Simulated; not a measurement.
**A bilayer of two BH₂N sheets of the chair type: a line through a two-coordinate scan**

One line of a two-coordinate grid on a bilayer of two BH₂N sheets of the chair type (8 atoms in the cell): distance between the facing planes of atoms is varied, at slide of the upper layer along the first surface vector, from H8 above H3 = 0.00 Å.

Program: an electronic-structure code. Level of theory: DFT PBE+D3(BJ), scalar-relativistic, plane waves, PAW. These are calculated values, not measurements.

1 further run of the same task is left out (set aside as unsound or not needed).

## Step 1: The structure to begin with

The structure is trigonal, space group P3m1 (No. 156). Conventional cell: a = 2.583 Å, b = 2.583 Å, c = 22.996 Å, α = 90.00°, β = 90.00°, γ = 120.00°. B (site symmetry 3m) has 1 H at 1.20 Å as nearest neighbours. Around N (site symmetry 3m) lie 1 H at 1.03 Å. H (site symmetry 3m) is surrounded by 1 B at 1.20 Å. H (site symmetry 3m) is surrounded by 1 N at 1.03 Å.

Structure file:

```xyz
8
Lattice="2.5835 0.0000 0.0000 -1.2917 2.2374 0.0000 0.0000 0.0000 22.9959" Properties=species:S:1:pos:R:3 pbc="T T T"
B     0.0000    1.4916    6.0503
N     1.2917    0.7458    5.5341
H     0.0000    1.4916    7.2480
H     1.2917    0.7458    4.5000
B    -1.2917    2.2374   10.7983
N     0.0000    1.4916   10.2821
H    -1.2917    2.2374   11.9959
H     0.0000    1.4916    9.2480
```

This is the geometry of the first run shown, built on a cell relaxed beforehand with the same method.

## Step 2: The scan

Atoms count from 1 in the order of the input.

The upper layer of a bilayer is slid along a line and lifted, both layers rigid.

- slide of the upper layer along the first surface vector, from H8 above H3: 6 values from 0.00 to 2.15 Å, periodic
- distance between the facing planes of atoms: 6 values from 2.00 to 3.80 Å

Nothing else is relaxed. Energies count from the two layers apart. Points are written as (first, second).

## Step 3: Grid point (0.00 Å, 2.00 Å)

The cell repeats along c, and a dipole correction in the vacuum removes the field between the copies.

File input.yaml:

```yaml
crystal:
  lattice:
    - [2.5834822261, 0.0, 0.0]
    - [-1.291741113, 2.237361238, 0.0]
    - [0.0, 0.0, 22.9959000448]
  atoms:
    - { symbol: B, position: [0.3333333333, 0.6666666667, 0.2631038436] }
    - { symbol: "N", position: [0.6666666667, 0.3333333333, 0.2406565868] }
    - { symbol: H, position: [0.3333333333, 0.6666666667, 0.3151844463] }
    - { symbol: H, position: [0.6666666667, 0.3333333333, 0.1956870569] }
    - { symbol: B, position: [0.0, 1.0, 0.4695732583] }
    - { symbol: "N", position: [0.3333333333, 0.6666666667, 0.4471260015] }
    - { symbol: H, position: [0.0, 1.0, 0.521653861] }
    - { symbol: H, position: [0.3333333333, 0.6666666667, 0.4021564716] }
basis:
  ecutwfc: 420
kpoints:
  mp_grid: { grid: [12, 12, 1] }
hamiltonian:
  xc: pbe
  dispersion: d3bj
scf:
  occupations: { method: gaussian, width: 0.05 }
output:
  forces: true
  eigenvalues: true
efield:
  axis: 3
  dipole_correction: true
  ramp_width: 0.04
```

On the command line:

```sh
$ dft run input.yaml --threads 1 --pin off --max-ram 3072MiB --backend cpu --events-out ev --progress --plain --runs-dir out
```

Log (excerpt; [...] marks lines left out):

```text
Warning: RAYON_NUM_THREADS=1 ignored (pool sized by the plan → 1); use --threads N
[...]
Pseudopotentials: kind: paw
Pseudopotential: B, paw, valence charge 3, recommended cutoff 420 eV (normal), B.paw
Pseudopotential: N, paw, valence charge 5, recommended cutoff 420 eV (normal), N.paw
Pseudopotential: H, paw, valence charge 1, recommended cutoff 420 eV (normal), H.paw
Functional definition: PBE
[...]
Crystal: 8 atoms, lattice volume = 132.921 Å³
Basis set: ecut = 420 eV, 2687 PW (Γ), exchange–correlation on 36×36×320 points (8 copies of the dense FFT grid, shifted against one another)
Bands: 18, of which v1, the nominal top of the filled ones, is band 10 counted from 1 (9 counted from 0)
Symmetry: 6 space group operations
Space group: P3m1 (ITA 156), of the structure as read, at distance tolerance 5.1e-5 Å
k-points: 19 of 144 (time reversal used)
[...]
SCF iter   1: F=—  HF=-1148.203826 eV  |F-HF|=—  |Δ(HF+E_count)|=         —  Δρ=6.95e-3  dr2=1.82e-1  ethr=1.77e-3  p=-0.148 e·Å  D=-2.02e-1 V/Å  ΔV_dip=4.65 eV  dr2_dipole=6.69e-2  V_vac-E_F(+/−)=6.75/2.10 eV  ⟨swp⟩=6.4  Hψ=2108  notcnv=0  defer=12
[...]
SCF iter  21: F=-1148.133186 eV  HF=-1148.133186 eV  |F-HF|=1.44e-10  |Δ(HF+E_count)|=   6.11e-9  Δρ=1.61e-7  dr2=1.07e-10  ethr=5.00e-10  p=-0.215 e·Å  D=-2.92e-1 V/Å  ΔV_dip=6.72 eV  dr2_dipole=1.25e-11  V_vac-E_F(+/−)=8.29/1.57 eV  ⟨swp⟩=14.5  Hψ=1971  notcnv=0
WARN: efield: at this solve's end the planar-averaged density reaches 2.48e-5 e/Å³ inside the ramp window [0.7952, 0.9222] (bound 1e-5 e/Å³); by the running means of the window's planes the mean density over a ramp is at most 2.40e-5 e/Å³, which is held to the bound (the quickstart, § The [...]
SCF converged after 21 iterations
Free energy (F): -1148.133186 eV
[...]
E sigma→0 (E₀):  -1148.132791 eV
Entropy (-TS):   -0.000790 eV (-0.099 meV/atom)
Fermi energy:    -1.355192 eV
Dipole field:    D = -0.292137 V/Å  (p = -0.214594 e·Å, saw-weighted, corrected)
Work function:   Φ+ = 8.2872 eV   Φ− = 1.5690 eV
Levels:          The Fermi level and band energies are counted from a zero that moves with the ramp; work functions are not
Vacuum region:   at the solve's end the planar-averaged density reaches 2.48e-5 e/Å³ inside the ramp window [0.7952, 0.9222] (bound 1e-5 e/Å³); by the running means of the window's planes the mean density over a ramp is at most 2.40e-5 e/Å³, which is held to the bound (the quickstart, § [...]
--- Forces (eV/Å), atoms counted from 1 ---
  atom   1  B      0.00000000    -0.00000000    -0.16678859
  atom   2  N      0.00000000     0.00000000     0.07850805
  atom   3  H      0.00000000     0.00000000     0.05920483
  atom   4  H      0.00000000    -0.00000000     0.01483555
  atom   5  B      0.00000000    -0.00000000     0.13013695
  atom   6  N      0.00000000    -0.00000000    -0.16698228
  atom   7  H     -0.00000000     0.00000000    -0.00190515
  atom   8  H      0.00000000     0.00000000     0.05306782
[...]
--- Band table (eV; the first three rows and the last of 19) ---
  k-point 0: bands = ["-22.2297", "-18.8461", "-12.9933", "-9.5638", "-6.5536", "-4.7074", "-4.7074", "-2.8714", "-1.4756", "-1.3263", "-1.3263", "0.2890", "2.2245", "3.4687", "5.1554", "5.5357", "6.4377", "6.5861"]
[...]
```

It took 7.8 s on 1 thread of Arm Neoverse V1, shared host; peak memory 0.31 GiB.

Read from this run: work function 8.29 eV (top face), 1.57 eV (bottom face); dipole along +c -0.215 e·Å per cell.

That is −15.9 meV/Å² from the zero.

## Step 4: The run at (0.00 Å, 2.27 Å)

Changes to input.yaml since step 3:

```diff
@@ -10,6 +10,6 @@
     - { symbol: H, position: [0.6666666667, 0.3333333333, 0.1956870569] }
-    - { symbol: B, position: [0.0, 1.0, 0.4695732583] }
-    - { symbol: "N", position: [0.3333333333, 0.6666666667, 0.4471260015] }
-    - { symbol: H, position: [0.0, 1.0, 0.521653861] }
-    - { symbol: H, position: [0.3333333333, 0.6666666667, 0.4021564716] }
+    - { symbol: B, position: [0.0, 1.0, 0.4813144817] }
+    - { symbol: "N", position: [0.3333333333, 0.6666666667, 0.4588672249] }
+    - { symbol: H, position: [0.0, 1.0, 0.5333950844] }
+    - { symbol: H, position: [0.3333333333, 0.6666666667, 0.413897695] }
 basis:
@@ -26,2 +26,6 @@
   eigenvalues: true
+  write_density: true
+  write_potential: true
+  elf: true
+  volumetric_format: npy
 efield:
```

On the command line:

```sh
$ dft run input.yaml --threads 1 --pin off --max-ram 3072MiB --backend cpu --events-out ev --progress --plain --runs-dir out
```

Log:

```text
Warning: RAYON_NUM_THREADS=1 ignored (pool sized by the plan → 1); use --threads N
Engine: dft, aarch64-unknown-linux-gnu
[... 5 set-up lines as earlier in the session ...]
  parameter kappa = 0.804
  parameter beta = 0.06672455060314922
  exchange = pbe_x(kappa = kappa, mu = beta*pi^2/3)
  correlation = pbe_c(beta = beta)
Crystal: 8 atoms, lattice volume = 132.921 Å³
Basis set: ecut = 420 eV, 2687 PW (Γ), exchange–correlation on 36×36×320 points (8 copies of the dense FFT grid, shifted against one another)
Bands: 18, of which v1, the nominal top of the filled ones, is band 10 counted from 1 (9 counted from 0)
[... 2 set-up lines as earlier in the session ...]
k-points: 19 of 144 (time reversal used)
Non-local potential: B, projectors of the file, l = 0: 2, l = 1: 2, l = 2: 1
Non-local potential: N, projectors of the file, l = 0: 2, l = 1: 2, l = 2: 1
Non-local potential: H, projectors of the file, l = 0: 2, l = 1: 1
PAW form: soft (Blöchl's): semilocal exchange-correlation on the pseudo side does not see the compensation charge
PAW one-centre angular grid: B, 110 points (default); XC on 64 Gauss nodes
PAW one-centre angular grid: N, 110 points (default); XC on 64 Gauss nodes
PAW one-centre angular grid: H, 110 points (default); XC on 64 Gauss nodes
Initial density: superposition of atomic densities (neutral atoms: chi_scale 0, normalization atom), corrected by the library's trained network
Initial wavefunctions: pseudopotential atomic-orbital guess
Functional: x = pbe(κ = 0.804, μ = 0.2195149727645171), c = pbe(β = 0.06672455060314922)
SCF iter   1: F=—  HF=-1148.187458 eV  |F-HF|=—  |Δ(HF+E_count)|=         —  Δρ=6.86e-3  dr2=1.46e-1  ethr=1.77e-3  p=-0.156 e·Å  D=-2.12e-1 V/Å  ΔV_dip=4.87 eV  dr2_dipole=4.96e-2  V_vac-E_F(+/−)=6.93/2.06 eV  ⟨swp⟩=6.2  Hψ=2094  notcnv=0  defer=11
efield: sawtooth ramp at fractional position 0.8445 (placed from the atoms, in the widest stretch of the axis that holds none; the zero of the levels goes with the place), width 0.0400; the density the first Hamiltonian is built on has a dipole p = -0.156 e·Å; the dipole correction subtracts the counter field D = -2.12e-1 V/Å, which shifts the + side's vacuum level by +4.87 eV against the − side's; the planar-averaged density in the ramp window peaks in size at 1.2e-4 e/Å³
preconditioner: auto → none  [insulator: Δε(μ)=1.042 eV  Ē_g=14.965 eV  σ=0.050 eV  W_gap=1.00  n_scr=14 (ndim 8)  ℏωp=14.4 eV  f_vac=0.557  D(μ)=0.00/eV (n_scr^D=0)  ε∞_Penn≈1.9]
SCF iter   2: F=—  HF=-1148.517668 eV  |F-HF|=—  |Δ(HF+E_count)|=   3.30e-1  Δρ=2.18e-2  dr2=1.70e1  ethr=7.32e-4  p=-0.291 e·Å  D=-3.96e-1 V/Å  ΔV_dip=9.10 eV  dr2_dipole=1.27e1  V_vac-E_F(+/−)=8.79/-0.31 eV  ⟨swp⟩=3.4  Hψ=705  notcnv=0  defer=60  recentre
preconditioner: auto → LDOS  [metal: Δε(μ)=0.010 eV  Ē_g=14.109 eV  σ=0.050 eV  W_gap=0.11  n_scr=14 (ndim 8)  ℏωp=14.4 eV  f_vac=0.562  D(μ)=4.16/eV (n_scr^D=16)  β→1.0]
SCF iter   3: F=—  HF=-1148.179901 eV  |F-HF|=—  |Δ(HF+E_count)|=   3.38e-1  Δρ=6.03e-3  dr2=1.25e-1  ethr=7.32e-4  p=-0.159 e·Å  D=-2.16e-1 V/Å  ΔV_dip=4.96 eV  dr2_dipole=5.07e-2  V_vac-E_F(+/−)=7.01/2.04 eV  ⟨swp⟩=2.9  Hψ=665  notcnv=0  defer=36
SCF iter   4: F=—  HF=-1148.169908 eV  |F-HF|=—  |Δ(HF+E_count)|=   9.99e-3  Δρ=5.39e-3  dr2=1.06e-1  ethr=6.24e-4  p=-0.167 e·Å  D=-2.27e-1 V/Å  ΔV_dip=5.22 eV  dr2_dipole=4.44e-2  V_vac-E_F(+/−)=7.18/1.95 eV  ⟨swp⟩=1.1  Hψ=496  notcnv=0  defer=40
SCF iter   5: F=—  HF=-1148.148006 eV  |F-HF|=—  |Δ(HF+E_count)|=   2.19e-2  Δρ=3.16e-3  dr2=6.38e-2  ethr=5.30e-4  p=-0.185 e·Å  D=-2.51e-1 V/Å  ΔV_dip=5.78 eV  dr2_dipole=3.99e-2  V_vac-E_F(+/−)=7.56/1.78 eV  ⟨swp⟩=2.2  Hψ=382  notcnv=0  defer=44
SCF iter   6: F=—  HF=-1148.130675 eV  |F-HF|=—  |Δ(HF+E_count)|=   1.73e-2  Δρ=1.39e-3  dr2=9.48e-3  ethr=3.19e-4  p=-0.221 e·Å  D=-3.01e-1 V/Å  ΔV_dip=6.93 eV  dr2_dipole=3.23e-3  V_vac-E_F(+/−)=8.29/1.36 eV  ⟨swp⟩=2.7  Hψ=599  notcnv=0  defer=66
SCF iter   7: F=—  HF=-1148.130392 eV  |F-HF|=—  |Δ(HF+E_count)|=   2.83e-4  Δρ=7.09e-4  dr2=6.01e-3  ethr=4.74e-5  p=-0.227 e·Å  D=-3.09e-1 V/Å  ΔV_dip=7.10 eV  dr2_dipole=5.30e-3  V_vac-E_F(+/−)=8.48/1.38 eV  ⟨swp⟩=2.3  Hψ=640  notcnv=0  defer=64
SCF iter   8: F=—  HF=-1148.130832 eV  |F-HF|=—  |Δ(HF+E_count)|=   4.40e-4  Δρ=5.38e-4  dr2=8.94e-3  ethr=3.01e-5  p=-0.227 e·Å  D=-3.09e-1 V/Å  ΔV_dip=7.10 eV  dr2_dipole=7.58e-3  V_vac-E_F(+/−)=8.51/1.40 eV  ⟨swp⟩=1.9  Hψ=329  notcnv=0  defer=64
SCF iter   9: F=—  HF=-1148.129940 eV  |F-HF|=—  |Δ(HF+E_count)|=   8.91e-4  Δρ=3.75e-4  dr2=4.20e-3  ethr=3.01e-5  p=-0.223 e·Å  D=-3.03e-1 V/Å  ΔV_dip=6.97 eV  dr2_dipole=3.59e-3  V_vac-E_F(+/−)=8.40/1.43 eV  ⟨swp⟩=1.8  Hψ=316  notcnv=0  defer=64
SCF iter  10: F=—  HF=-1148.129638 eV  |F-HF|=—  |Δ(HF+E_count)|=   3.02e-4  Δρ=4.26e-4  dr2=3.14e-3  ethr=2.10e-5  p=-0.215 e·Å  D=-2.93e-1 V/Å  ΔV_dip=6.73 eV  dr2_dipole=1.86e-3  V_vac-E_F(+/−)=8.25/1.53 eV  ⟨swp⟩=2.1  Hψ=415  notcnv=0  defer=62
SCF iter  11: F=—  HF=-1148.129418 eV  |F-HF|=—  |Δ(HF+E_count)|=   2.21e-4  Δρ=1.01e-4  dr2=1.65e-4  ethr=1.57e-5  p=-0.217 e·Å  D=-2.95e-1 V/Å  ΔV_dip=6.78 eV  dr2_dipole=8.52e-5  V_vac-E_F(+/−)=8.27/1.49 eV  ⟨swp⟩=1.8  Hψ=514  notcnv=0  defer=62
SCF iter  12: F=—  HF=-1148.129418 eV  |F-HF|=—  |Δ(HF+E_count)|=   1.20e-7  Δρ=4.47e-5  dr2=4.52e-5  ethr=8.24e-7  p=-0.217 e·Å  D=-2.95e-1 V/Å  ΔV_dip=6.79 eV  dr2_dipole=3.24e-5  V_vac-E_F(+/−)=8.28/1.49 eV  ⟨swp⟩=1.7  Hψ=310  notcnv=0  defer=62
SCF iter  13: F=—  HF=-1148.129423 eV  |F-HF|=—  |Δ(HF+E_count)|=   5.12e-6  Δρ=2.24e-5  dr2=1.40e-6  ethr=2.26e-7  p=-0.217 e·Å  D=-2.95e-1 V/Å  ΔV_dip=6.78 eV  dr2_dipole=3.88e-7  V_vac-E_F(+/−)=8.28/1.50 eV  ⟨swp⟩=1.3  Hψ=294  notcnv=0  defer=62
SCF iter  14: F=—  HF=-1148.129424 eV  |F-HF|=—  |Δ(HF+E_count)|=   1.08e-6  Δρ=1.50e-5  dr2=2.53e-6  ethr=7.00e-9  p=-0.216 e·Å  D=-2.94e-1 V/Å  ΔV_dip=6.77 eV  dr2_dipole=7.57e-7  V_vac-E_F(+/−)=8.28/1.51 eV  ⟨swp⟩=2.4  Hψ=405  notcnv=0  defer=62
SCF iter  15: F=—  HF=-1148.129424 eV  |F-HF|=—  |Δ(HF+E_count)|=   4.49e-7  Δρ=8.37e-6  dr2=8.77e-7  ethr=7.00e-9  p=-0.216 e·Å  D=-2.94e-1 V/Å  ΔV_dip=6.77 eV  dr2_dipole=2.51e-7  V_vac-E_F(+/−)=8.28/1.51 eV  ⟨swp⟩=1.2  Hψ=283  notcnv=0  defer=62
SCF iter  16: F=—  HF=-1148.129425 eV  |F-HF|=—  |Δ(HF+E_count)|=   2.64e-7  Δρ=4.38e-6  dr2=3.08e-7  ethr=4.38e-9  p=-0.216 e·Å  D=-2.94e-1 V/Å  ΔV_dip=6.76 eV  dr2_dipole=1.40e-7  V_vac-E_F(+/−)=8.28/1.51 eV  ⟨swp⟩=1.2  Hψ=284  notcnv=0  defer=62
SCF iter  17: F=-1148.129425 eV  HF=-1148.129425 eV  |F-HF|=8.08e-10  |Δ(HF+E_count)|=   2.58e-8  Δρ=5.73e-7  dr2=1.19e-9  ethr=5.00e-10  p=-0.216 e·Å  D=-2.94e-1 V/Å  ΔV_dip=6.76 eV  dr2_dipole=5.51e-11  V_vac-E_F(+/−)=8.28/1.51 eV  ⟨swp⟩=18.7  Hψ=3104  notcnv=0
WARN: efield: at this solve's end the planar-averaged density reaches 2.18e-5 e/Å³ inside the ramp window [0.8011, 0.9280] (bound 1e-5 e/Å³); the window's nearer edge stands 6.16 Å from this solve's nearest atom along the axis. Its work functions, free energy, forces, stress, dipole, levels and responses can be off, and this figure does not tell by how much. A short vacuum, a low `basis.ecutwfc` or `basis.ecutrho_ratio` and negative occupations (`scf.occupations.method`) can put density there. See the manual's quickstart, § The vacuum guard
SCF 1 converged in 17 iterations: F = -1148.129425 eV  dr2 = 1.19e-9
WARN: The output density's exchange-correlation potential varies sharply where the density is thin. Do not read a vacuum level from v_tot or v_xc, or from such a field of the output density. On a cell that repeats whose density bears no net charge and no dipole along the vacuum's axis use v_es (v_loc + v_h of the components); under efield.dipole_correction with no amplitude use v_es + v_field, which holds any external_charges[].barrier, or the levels of the report's work_function block, which leave it out; under a non-zero efield.amplitude the vacuum is tilted and has no level; on a cell that repeats and bears such a dipole with no correction it is tilted too, and efield.dipole_correction with no amplitude gives each side of its ramp a level where efield: is served; in a cell that repeats whose density bears a net charge (total_charge, or a fill off its count) it is curved and has none; of a slab under crystal.periodic whose density bears no net charge use v_es, which has a level on each side, short of where the two are joined; of another it falls or rises all the way out and has none; of a slab beside external_charges read slab_vacuum_level instead, which it has where they leave it neutral. The grid or the basis barely resolves most such structure, and the values can differ between equally converged runs; as a rule a tighter scf.convergence.dr2_threshold does not remove it. Where the density itself ripples (under the LDA too) a higher basis.ecutwfc lessens it. The files hold the spikes' plane waves up to the density's cutoff. Files: v_tot_of_output_density and the like, and their columns of v_z.tsv (output.write_potential); v_xc_of_output_density and the like, and their columns of v_comp_z.tsv (output.write_potential_components). Measured: with its Gaussian average of σ = 0.25 Å subtracted twice, the exchange-correlation potential is over 0.1 eV at 9 of the grid points where the equally averaged density (valence and model cores) is under 1e-3 e/Å³, and 0.132 eV at the most among them, at an averaged density of 5.2e-8 e/Å³. The input density's (outcome.potential() and, of a run that writes arrays, v_tot and v_xc) is over 0.1 eV, so measured, at 9 points of its own thin density, 0.288 eV at the most. See output.write_potential in the manual, Limitations
SCF converged after 17 iterations
Free energy (F): -1148.129425 eV
Harris-Foulkes:  -1148.129425 eV  (|F-HF|=8.08e-10)
Internal energy: -1148.128673 eV  (E = F + TS)
E sigma→0 (E₀):  -1148.129049 eV
Entropy (-TS):   -0.000751 eV (-0.094 meV/atom)
Fermi energy:    -1.344447 eV
Dipole field:    D = -0.294084 V/Å  (p = -0.216024 e·Å, saw-weighted, corrected)
Work function:   Φ+ = 8.2771 eV   Φ− = 1.5141 eV
Levels:          The Fermi level and band energies are counted from a zero that moves with the ramp; work functions are not
Vacuum region:   at the solve's end the planar-averaged density reaches 2.18e-5 e/Å³ inside the ramp window [0.8011, 0.9280] (bound 1e-5 e/Å³)
--- Per-component energies (eV) ---
  E_band       = -182.611861
  E_kinetic    = 422.808792
  E_local      = -9807.763922  (includes V_loc(G=0)·N_el)
  E_nonlocal   = 120.640369
  E_hartree    = 4703.294801
  E_xc         = -221.403196
  E_vxc        = -276.684009  (∫ρ·V_xc dr)
  E_paw        = -415.057757  (= ΣΔE_a)
  E_vpaw       = -47.574789  (= ΣTr[D̂ρ^β])
  E_aug_tail   = -0.005080  (compensation charges beyond the density's cutoff)
  E_efield     = 0.031765  (sawtooth field / dipole correction)
  E_vefield    = -0.624803  (∫n·V_field dr)
  E_ewald      = 4049.942021
  E_disp       = -0.616465  (pairwise vdW)
  E_smearing   = -0.000751  (= −TS)
  E_closure    = -0.000000  (closes the sum)
  Σ components = -1148.129425   (vs F -1148.129425, Δ=0.00e0)
--- Forces (eV/Å), atoms counted from 1 ---
  atom   1  B      0.00000000    -0.00000000    -0.12951972
  atom   2  N      0.00000000     0.00000000     0.05804102
  atom   3  H      0.00000000     0.00000000     0.08095621
  atom   4  H      0.00000000     0.00000000     0.02345477
  atom   5  B      0.00000000    -0.00000000     0.12485773
  atom   6  N      0.00000000     0.00000000    -0.17325681
  atom   7  H     -0.00000000     0.00000000    -0.00404759
  atom   8  H      0.00000000     0.00000000     0.01960933
  max |Σ_I F_I| component: 9.49e-5 eV/Å
--- Band table (eV; the first three rows and the last of 19) ---
  k-point 0: bands = ["-22.1567", "-18.8402", "-12.9075", "-9.5336", "-6.4635", "-4.6323", "-4.6323", "-2.8999", "-1.4628", "-1.3226", "-1.3226", "0.2952", "2.2623", "3.1804", "5.2901", "5.5285", "6.4158", "6.6693"]
  k-point 1: bands = ["-22.0288", "-18.7124", "-12.7846", "-9.4120", "-6.3777", "-5.2490", "-4.8419", "-2.8175", "-1.9365", "-1.5312", "-1.2941", "0.4849", "2.4508", "3.2693", "5.4447", "5.8291", "6.5679", "6.7523"]
  k-point 2: bands = ["-21.6548", "-18.3389", "-12.4327", "-9.0641", "-6.8031", "-6.0724", "-5.3604", "-3.4724", "-2.5351", "-2.0474", "-0.7961", "1.0533", "3.0100", "3.4839", "5.5220", "6.1733", "7.0177", "7.6536"]
  k-point 18: bands = ["-18.9322", "-15.6226", "-11.1542", "-10.5541", "-9.7004", "-7.8213", "-7.2267", "-6.3933", "-5.2269", "-1.7162", "4.1980", "5.0136", "6.3992", "7.4659", "7.6257", "8.0640", "8.8173", "9.6170"]
```

Run time: 9.1 s. Hardware: 1 thread of Arm Neoverse V1, shared host; peak memory 0.32 GiB.

This gives work function 8.28 eV (top face), 1.51 eV (bottom face); dipole along +c -0.216 e·Å per cell.

Density in a lattice plane of the grid's cell (edges 2.58 and 23.00 Å, at 0.667 of the third edge), which holds B and H and N.

Values in e/Å³, 12 rows by 6 columns:
```
0.00 0.00 0.00 0.00 0.00 0.00
0.00 0.00 0.00 0.00 0.00 0.00
0.00 0.00 0.00 0.00 0.00 0.00
0.00 0.00 0.00 0.00 0.00 0.00
0.01 0.01 0.00 0.01 0.01 0.01
0.30 0.32 0.35 0.31 0.30 0.32
0.14 0.70 1.92 0.73 0.15 0.06
0.07 0.25 0.48 0.25 0.07 0.03
0.80 0.74 0.54 0.75 0.83 0.88
0.03 0.02 0.01 0.02 0.03 0.04
0.00 0.00 0.00 0.00 0.00 0.00
0.00 0.00 0.00 0.00 0.00 0.00
```
Columns run along the first of these edges and rows up along the second, over one cell in 6 and 12 even steps from the bottom left corner. Atoms in the plane (fractional): B at (0.33, 0.26), H at (0.33, 0.32), N at (0.33, 0.46), H at (0.33, 0.41).

ELF in the same plane.

Ten even steps from ' ' (0.00) to '@' (0.99):
```
            
            
            
            
            
            
            
            
++      ++%%
------------
****::****::
::@@@@@@::  
..++**++..  
==@@@@@@==  
##==  ==####
--      --++
          ..
            
....::......
    ..      
```
Columns run along the first of these edges and rows up along the second, over one cell in 6 and 20 even steps from the bottom left corner. Atoms in the plane (fractional): B at (0.33, 0.26), H at (0.33, 0.32), N at (0.33, 0.46), H at (0.33, 0.41).

Both are smooth fields of the valence electrons: close to the nuclei they are not physical.

The highest ELF values outside the cores: 1.00 at H; 0.94 on the B–N line, 0.7 Å from B.

Energy on the map's scale: −15.2 meV/Å².

[end of part 1 of 2]
